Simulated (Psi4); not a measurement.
# LiBr (SMILES [Li][Br]) at MP2/aug-cc-pVTZ

What is the energy change on altering one bond length of LiBr at MP2/aug-cc-pVTZ? 

The results are computed with Psi4 1.11.

1 further run of the same task is left out (set aside as unsound or not needed).

### Step 1. Starting point

The species is LiBr (2 atoms), meant as a singlet with charge 0. SMILES: `[Li][Br]`. The shape is that of a PBE0-D4/def2-TZVP optimisation.

Bond lengths: Li1–Br2 2.172 Å.

### Step 2. A single-point energy at MP2/aug-cc-pVTZ

File calc.py:

```python
import psi4

psi4.set_memory(1600000000)
psi4.set_num_threads(1)
psi4.core.set_output_file('brli.out', False)

geom = psi4.geometry("""
Li    -1.72021769     0.52477694    -0.89969861
Br     1.77577564    -0.63853846     0.90725751
units bohr
symmetry c1
no_reorient
no_com
""")

options = {'basis': 'aug-cc-pVTZ', 'reference': 'rhf', 'puream': True, 'e_convergence': 1e-09, 'd_convergence': 1e-08, 'scf_type': 'pk', 'num_frozen_docc': 9, 'mp2_type': 'conv'}
psi4.set_options(options)

e_tot, wfn = psi4.energy("mp2", return_wfn=True)
print(f'mp2 energy: {e_tot:.10f} Eh')
```

The run is started by

```sh
$ python calc.py
```

brli.out:

```text
[...]
  Running in c1 symmetry.
[...]
  Nuclear repulsion =   25.586658996937384
[...]
  Multiplicity = 1
[...]
  Nalpha       = 19
  Nbeta        = 19
[...]
    Number of basis functions: 105
[...]
   @RHF iter   1: -2579.74256927796068   -1.89614e+00   9.99886e-03 ADIIS/DIIS
[...]
   @RHF iter   9: -2579.99947101729731   -6.86668e-11   8.98000e-09 DIIS
[...]
    Orbital Energies [Eh]
    ---------------------
    Doubly Occupied:
       1A   -489.932689     2A    -65.073281     3A    -58.427723
       4A    -58.427723     5A    -58.427716     6A     -9.746069
       7A     -7.353956     8A     -7.353269     9A     -7.353269
      10A     -3.095612    11A     -3.095265    12A     -3.095265
      13A     -3.094661    14A     -3.094661    15A     -2.490956
      16A     -0.910031    17A     -0.382194    18A     -0.353271
      19A     -0.353271
[...]
  @RHF Final Energy: -2579.99947101729731
   => Energetics <=
    Nuclear Repulsion Energy =             25.5866589969373841
    One-Electron Energy =               -3647.0505006888165553
    Two-Electron Energy =                1041.4643706745816871
    Total Energy =                      -2579.9994710172977648
[...]
 Multipole Moments:
 ------------------------------------------------------------------------------------
     Multipole            Electronic (a.u.)      Nuclear  (a.u.)        Total (a.u.)
 ------------------------------------------------------------------------------------
 L = 1.  Multiply by 2.5417464519 to convert [e a0] to [Debye]
 Dipole X            :        -59.4889387           56.9914943           -2.4974444
 Dipole Y            :         21.6055568          -20.7745153            0.8310415
 Dipole Z            :        -30.3457583           29.0549170           -1.2908412
 Magnitude           :                                                    2.9315746
[...]
	SCS-MP2 Total Energy (a.u.)        : -2580.24547035245541
	SOS-MP2 Total Energy (a.u.)        : -2580.22149359844752
	SCSN-MP2 Total Energy (a.u.)       : -2580.12606827845912
[...]
	SOS-PI-MP2 Total Energy (a.u.)     : -2580.25849736197279
[...]
	MP2 Total Energy (a.u.)            : -2580.25642009694639
[...]
```

Standard output:

```text
mp2 energy: -2580.2564200969 Eh
```

Wall time 21 s (1 thread of Intel Xeon 6975P-C (Granite Rapids), shared host); peak memory 1.2 GiB.

### Step 3. The distorted shape at the same level

File brli.json:

```json
{
 "schema_name": "qcschema_input",
 "schema_version": 1,
 "molecule": {
  "schema_name": "qcschema_molecule",
  "schema_version": 2,
  "symbols": ["Li", "Br"],
  "geometry": [-3.46825026, 1.10644598, -1.80319557, 1.77577564, -0.63853846, 0.90725751],
  "molecular_charge": 0,
  "molecular_multiplicity": 1,
  "fix_symmetry": "c1",
  "fix_com": true,
  "fix_orientation": true
 },
 "driver": "energy",
 "model": {
  "method": "mp2",
  "basis": "aug-cc-pVTZ"
 },
 "keywords": {
  "puream": true,
  "e_convergence": 1e-09,
  "d_convergence": 1e-08,
  "scf_type": "pk",
  "num_frozen_docc": 9,
  "mp2_type": "conv"
 }
}
```

The run is started by

```sh
$ psi4 --qcschema brli.json -n 1 --memory 1600MB
```

stdout:

```text
[...]
  Running in c1 symmetry.
[...]
  Nuclear repulsion =   17.057655932868126
[...]
  Multiplicity = 1
[...]
  Nalpha       = 19
  Nbeta        = 19
[...]
    Number of basis functions: 105
[...]
   @RHF iter   1: -2579.67372377854326   -1.90097e+00   9.93096e-03 ADIIS/DIIS
[...]
   @RHF iter  10: -2579.94711601758854   -9.50422e-11   6.00208e-09 DIIS
[...]
    Orbital Energies [Eh]
    ---------------------
    Doubly Occupied:
       1A   -489.894280     2A    -65.033987     3A    -58.388687
       4A    -58.388337     5A    -58.388337     6A     -9.706006
       7A     -7.314284     8A     -7.312687     9A     -7.312687
      10A     -3.056354    11A     -3.055647    12A     -3.055647
      13A     -3.053552    14A     -3.053552    15A     -2.588832
      16A     -0.855951    17A     -0.314360    18A     -0.306062
      19A     -0.306062
[...]
  @RHF Final Energy: -2579.94711601758854
   => Energetics <=
    Nuclear Repulsion Energy =             17.0576559328681263
    One-Electron Energy =               -3631.2389281107216448
    Two-Electron Energy =                1034.2341561602650017
    Total Energy =                      -2579.9471160175880868
[...]
 Multipole Moments:
 ------------------------------------------------------------------------------------
     Multipole            Electronic (a.u.)      Nuclear  (a.u.)        Total (a.u.)
 ------------------------------------------------------------------------------------
 L = 1.  Multiply by 2.5417464519 to convert [e a0] to [Debye]
 Dipole X            :        -56.0047376           51.7473966           -4.2573409
 Dipole Y            :         20.4461666          -19.0295082            1.4166585
 Dipole Z            :        -28.5448964           26.3444261           -2.2004702
 Magnitude           :                                                    4.9973935
[...]
	SCS-MP2 Total Energy (a.u.)        : -2580.19138008459777
	SOS-MP2 Total Energy (a.u.)        : -2580.16758960459720
	SCSN-MP2 Total Energy (a.u.)       : -2580.07272975199112
[...]
	SOS-PI-MP2 Total Energy (a.u.)     : -2580.20433520243205
[...]
	MP2 Total Energy (a.u.)            : -2580.20221544676406
[...]
```

The result, in JSON:

```text
{
 "driver": "energy",
 "model": {
  "method": "mp2",
  "basis": "aug-cc-pVTZ"
 },
 "success": true,
 "return_result": -2580.202215446764,
 "properties": {
  "calcinfo_nbasis": 105,
  "calcinfo_nmo": 105,
  "calcinfo_nalpha": 19,
  "calcinfo_nbeta": 19,
  "calcinfo_natom": 2,
  "nuclear_repulsion_energy": 17.057655932868126,
  "return_energy": -2580.202215446764,
  "scf_one_electron_energy": -3631.2389281107216,
  "scf_two_electron_energy": 1034.234156160265,
  "scf_dipole_moment": [-4.257340934304793, 1.416658465750956, -2.200470224146713],
  "scf_total_energy": -2579.9471160175885,
  "scf_iterations": 10,
  "mp2_same_spin_correlation_energy": -0.0713714400014256,
  "mp2_opposite_spin_correlation_energy": -0.1837279891740671,
  "mp2_singles_energy": 0.0,
  "mp2_doubles_energy": -0.2550994291754927,
  "mp2_correlation_energy": -0.255099429175516,
  "mp2_total_energy": -2580.202215446764
 }
}
```

It took 25 s on 1 thread of Intel Xeon 6975P-C (Granite Rapids), shared host; peak memory 1.2 GiB.

### Step 4. Outcome

At MP2/aug-cc-pVTZ, 9 core orbitals frozen:

```
                                                           quantity           value
                                          first shape: total energy  -2580.25642 Eh
                   first shape: HOMO energy (Hartree–Fock orbitals)        -9.61 eV
                   first shape: LUMO energy (Hartree–Fock orbitals)        -0.45 eV
                 first shape: HOMO–LUMO gap (Hartree–Fock orbitals)         9.16 eV
           first shape: correlation energy (9 core orbitals frozen)      -256.9 mEh
                                      distorted shape: total energy  -2580.20222 Eh
               distorted shape: HOMO energy (Hartree–Fock orbitals)        -8.33 eV
               distorted shape: LUMO energy (Hartree–Fock orbitals)        -1.29 eV
             distorted shape: HOMO–LUMO gap (Hartree–Fock orbitals)         7.04 eV
       distorted shape: correlation energy (9 core orbitals frozen)      -255.1 mEh
energy change with the Li1–Br2 bond stretched from 2.172 to 3.257 Å        1.475 eV
```

In words: With the Li1–Br2 bond stretched from 2.172 to 3.257 Å the energy rises by 1.47 eV (142 kJ/mol). The first shape isn't relaxed at this level, so the change isn't measured from a minimum.
